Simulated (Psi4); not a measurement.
# InNH4 (SMILES [NH2][InH2]): TPSSh/def2-SVP (core potential)

What is the vertical singlet–triplet gap of InNH4 at TPSSh/def2-SVP (core potential)? 

Program for the calculation: Psi4 1.11.

1 further run of the same task is left out (it didn't finish).

## 1. The molecule

InNH4: 6 atoms, total charge 0, spin state singlet. SMILES: `[NH2][InH2]`. Geometry: relaxed at PBE0-D4/def2-TZVP.

Bond lengths: N1–In2 2.007 Å, N1–H3 1.006 Å, N1–H4 1.006 Å, In2–H5 1.712 Å, In2–H6 1.712 Å. Angles: N1–In2–H5 115.0°, N1–In2–H6 115.0°, In2–N1–H3 124.3°, In2–N1–H4 124.3°, H5–In2–H6 130.0°, H3–N1–H4 111.3°.

## 2. Energy and gradient at TPSSh/def2-SVP (core potential)

Input file h4inn.json:

```json
{
  "schema_name": "qcschema_input",
  "schema_version": 1,
  "molecule": {
    "schema_name": "qcschema_molecule",
    "schema_version": 2,
    "symbols": ["N", "In", "H", "H", "H", "H"],
    "geometry": [-0.17423275, -2.00405456, 0.06916398, 0.1800909, 1.76859468, -0.09127377, -1.13005622, -2.9345557, 1.42371966, 0.58940558, -3.20743215, -1.18920465, 1.9133477, 2.87332857, -2.5902476, -1.29899774, 3.38317668, 2.29053704],
    "molecular_charge": 0,
    "molecular_multiplicity": 1,
    "fix_symmetry": "c1"
  },
  "driver": "gradient",
  "model": {
    "method": "tpssh",
    "basis": "def2-SVP"
  },
  "keywords": {
    "puream": true,
    "e_convergence": 1e-09,
    "d_convergence": 1e-08,
    "scf_type": "pk",
    "dft_radial_points": 99,
    "dft_spherical_points": 590,
    "scf_properties": ["LOWDIN_CHARGES", "WIBERG_LOWDIN_INDICES", "MULLIKEN_CHARGES"]
  }
}
```

Run with:

```bash
$ psi4 --qcschema h4inn.json -n 1 --memory 1600MB
```

stdout:

```text
[...]
    !!!  WARNING: ECP capability is in beta. Please check occupations closely.  !!!
[...]
  Running in c1 symmetry.
[...]
  Nuclear repulsion =   70.741603796292026
[...]
  Multiplicity = 1
[...]
  Nalpha       = 16
  Nbeta        = 16
[...]
    Number of basis functions: 60
[...]
   @RKS iter   1:  -246.80605378045396   -8.48032e-01   1.43587e-02 DIIS/ADIIS
[...]
   @RKS iter  11:  -247.15193197739785   -5.40012e-13   6.24220e-09 DIIS
[...]
    Orbital Energies [Eh]
    ---------------------
    Doubly Occupied:
       1A    -14.231004     2A     -4.591865     3A     -3.012997
       4A     -3.002821     5A     -3.002704     6A     -0.791440
       7A     -0.722802     8A     -0.716712     9A     -0.716261
      10A     -0.715403    11A     -0.704311    12A     -0.443339
      13A     -0.415362    14A     -0.304222    15A     -0.280199
      16A     -0.221868
[...]
  @RKS Final Energy:  -247.15193197739785
   => Energetics <=
    Nuclear Repulsion Energy =             70.7416037962920257
    One-Electron Energy =                -552.5758578864549690
    Two-Electron Energy =                 257.3412929135415652
    DFT Exchange-Correlation Energy =     -22.6589708007764443
    Empirical Dispersion Energy =           0.0000000000000000
    VV10 Nonlocal Energy =                  0.0000000000000000
    Total Energy =                       -247.1519319773978509
[...]
 Multipole Moments:
 ------------------------------------------------------------------------------------
     Multipole            Electronic (a.u.)      Nuclear  (a.u.)        Total (a.u.)
 ------------------------------------------------------------------------------------
 L = 1.  Multiply by 2.5417464519 to convert [e a0] to [Debye]
 Dipole X            :          1.7463126           -1.7757233           -0.0294107
 Dipole Y            :         18.6257231          -18.9634003           -0.3376772
 Dipole Z            :         -0.7932112            0.8094175            0.0162063
 Magnitude           :                                                    0.3393428
[...]
  Mulliken Charges: (a.u.)
   Center  Symbol    Alpha    Beta     Spin     Total
       1     N     3.72522  3.72522  0.00000 -0.45043
       2    IN    10.28570 10.28570  0.00000  0.42859
       3     H     0.43664  0.43664  0.00000  0.12671
       4     H     0.43663  0.43663  0.00000  0.12674
       5     H     0.55791  0.55791  0.00000 -0.11582
       6     H     0.55789  0.55789  0.00000 -0.11579
   Total alpha = 16.00000, Total beta = 16.00000, Total charge =  0.00000
  Lowdin Charges: (a.u.)
   Center  Symbol    Alpha    Beta     Spin     Total
[...]
  -Total Gradient:
     Atom            X                  Y                   Z
    ------   -----------------  -----------------  -----------------
       1       -0.000373209940    -0.003971648391     0.000224900080
       2       -0.000527636363    -0.005349610563     0.000257355181
       3        0.004712855381     0.005270233558    -0.006597330840
       4       -0.003602282046     0.006546194247     0.006031694725
       5       -0.001351794023    -0.001041413714     0.001937854140
       6        0.001142597995    -0.001448508877    -0.001854663639
[...]
```

The result, in JSON:

```text
{
 "driver": "gradient",
 "model": {
  "method": "tpssh",
  "basis": "def2-SVP"
 },
 "success": true,
 "return_result": [-0.0003732099403506318, -0.00397164839106226, 0.00022490007961411228, -0.000527636362651557, -0.005349610563085895, 0.00025735518098377735, 0.004712855380597458, 0.005270233557692933, -0.0065973308403514674, -0.00360228204577831, 0.006546194246795284, 0.006031694725107201, -0.001351794023099942, -0.0010414137135713875, 0.001937854140131895, 0.0011425979949740914, -0.0014485088768585244, -0.001854663639197257],
 "properties": {
  "calcinfo_nbasis": 60,
  "calcinfo_nmo": 60,
  "calcinfo_nalpha": 16,
  "calcinfo_nbeta": 16,
  "calcinfo_natom": 6,
  "nuclear_repulsion_energy": 70.74160379629203,
  "return_energy": -247.15193197739785,
  "return_gradient": [-0.0003732099403506318, -0.00397164839106226, 0.00022490007961411228, -0.000527636362651557, -0.005349610563085895, 0.00025735518098377735, 0.004712855380597458, 0.005270233557692933, -0.0065973308403514674, -0.00360228204577831, 0.006546194246795284, 0.006031694725107201, -0.001351794023099942, -0.0010414137135713875, 0.001937854140131895, 0.0011425979949740914, -0.0014485088768585244, -0.001854663639197257],
  "scf_one_electron_energy": -552.575857886455,
  "scf_two_electron_energy": 257.34129291354157,
  "scf_xc_energy": -22.658970800776444,
  "scf_dipole_moment": [-0.029410707609953235, -0.33767722179767645, 0.016206279808534285],
  "scf_total_energy": -247.15193197739785,
  "scf_total_gradient": [-0.0003732099403506318, -0.00397164839106226, 0.00022490007961411228, -0.000527636362651557, -0.005349610563085895, 0.00025735518098377735, 0.004712855380597458, 0.005270233557692933, -0.0065973308403514674, -0.00360228204577831, 0.006546194246795284, 0.006031694725107201, -0.001351794023099942, -0.0010414137135713875, 0.001937854140131895, 0.0011425979949740914, -0.0014485088768585244, -0.001854663639197257],
  "scf_iterations": 11
 }
}
```

Wall time 28 s (1 thread of Intel Xeon Platinum 8375C at 2.90GHz (Ice Lake), shared host); peak memory 0.89 GiB.

## 3. The triplet: a single-point energy at UTPSSh/def2-SVP (core potential)

Input file input.in:

```
memory 1600 mb

molecule {
  0 3
  N
  In 1 2.006982
  H 1 1.006029 2 124.33148
  H 1 1.006098 3 111.32922 2 179.68139
  H 2 1.712237 1 114.98243 3 179.83438
  H 2 1.712083 5 130.02136 1 -179.95697
  units angstrom
  symmetry c1
  no_reorient
  no_com
}

set reference uks
set puream true
set e_convergence 1e-09
set d_convergence 1e-08
set scf_type pk
set dft_radial_points 99
set dft_spherical_points 590
set maxiter 200

e_tot, wfn = energy('tpssh/def2-SVP', return_wfn=True)
oeprop(wfn, 'QUADRUPOLE', 'MAYER_INDICES', 'WIBERG_LOWDIN_INDICES')
print_variables()
```

Run with:

```bash
$ psi4 -n 1 input.in input.out
```

input.out:

```text
[...]
    !!!  WARNING: ECP capability is in beta. Please check occupations closely.  !!!
[...]
  Running in c1 symmetry.
[...]
  Nuclear repulsion =   70.741603749912130
[...]
  Multiplicity = 3
[...]
  Nalpha       = 17
  Nbeta        = 15
[...]
    Number of basis functions: 60
[...]
   @UKS iter   1:  -246.55369314518822   -6.13801e-01   1.52055e-02 ADIIS/DIIS
[...]
   @UKS iter  15:  -246.99557744894912   -1.27329e-11   8.27461e-09 DIIS
[...]
   @S^2 Observed:                2.009400036E+00
[...]
    Orbital Energies [Eh]
    ---------------------
    Alpha Occupied:
       1A    -14.410053     2A     -4.573207     3A     -2.990759
       4A     -2.987354     5A     -2.983550     6A     -0.957339
       7A     -0.711492     8A     -0.704860     9A     -0.701238
      10A     -0.698064    11A     -0.691803    12A     -0.587184
      13A     -0.493060    14A     -0.431455    15A     -0.331303
      16A     -0.261936    17A     -0.091875
    Alpha Virtual:
      18A     -0.042182    19A      0.027229    20A      0.049267
      21A      0.070319    22A      0.090150    23A      0.148613
      24A      0.177438    25A      0.187739    26A      0.235279
[...]
  @UKS Final Energy:  -246.99557744894912
   => Energetics <=
    Nuclear Repulsion Energy =             70.7416037499121302
    One-Electron Energy =                -551.5116627780041654
    Two-Electron Energy =                 256.3769670909614433
    DFT Exchange-Correlation Energy =     -22.6024855118185037
    Empirical Dispersion Energy =           0.0000000000000000
    VV10 Nonlocal Energy =                  0.0000000000000000
    Total Energy =                       -246.9955774489490921
[...]
 Multipole Moments:
 ------------------------------------------------------------------------------------
     Multipole            Electronic (a.u.)      Nuclear  (a.u.)        Total (a.u.)
 ------------------------------------------------------------------------------------
 L = 1.  Multiply by 2.5417464519 to convert [e a0] to [Debye]
 Dipole X            :          0.0060710           -0.0060511            0.0000199
 Dipole Y            :          0.0006635           -0.0004121            0.0002514
 Dipole Z            :         16.4272931          -19.0635464           -2.6362533
 Magnitude           :                                                    2.6362533
 L = 2.  Multiply by 1.3450342976 to convert [e a0^2] to [Debye ang]
 Quadrupole XX       :        -28.7100838            0.0002749          -28.7098089
 Quadrupole XY       :         -0.0612409            0.0706367            0.0093958
[...]
```

Wall time 55 s (1 thread of Intel Xeon Platinum 8375C at 2.90GHz (Ice Lake), shared host); peak memory 0.89 GiB.

## 4. Results

Level: TPSSh/def2-SVP (core potential).

| quantity | value |
| --- | --- |
| singlet: total energy | -247.15193 Eh |
| singlet: dipole moment | 0.86 D |
| singlet: HOMO energy | -6.04 eV |
| singlet: LUMO energy | -1.20 eV |
| singlet: HOMO–LUMO gap | 4.83 eV |
| singlet: largest force on an atom | 0.497 eV/Å |
| triplet: total energy | -246.99558 Eh |
| triplet: dipole moment | 6.70 D |
| triplet: HOMO energy (highest over α and β) | -2.50 eV |
| triplet: ⟨S²⟩ | 2.009 |
| vertical energy of the triplet above the singlet | 4.255 eV |

What this shows: At this shape the triplet lies 4.25 eV (98 kcal/mol) above the singlet. The largest force (singlet) is 0.50 eV/Å: the shape isn't a stationary point for this species at this level.
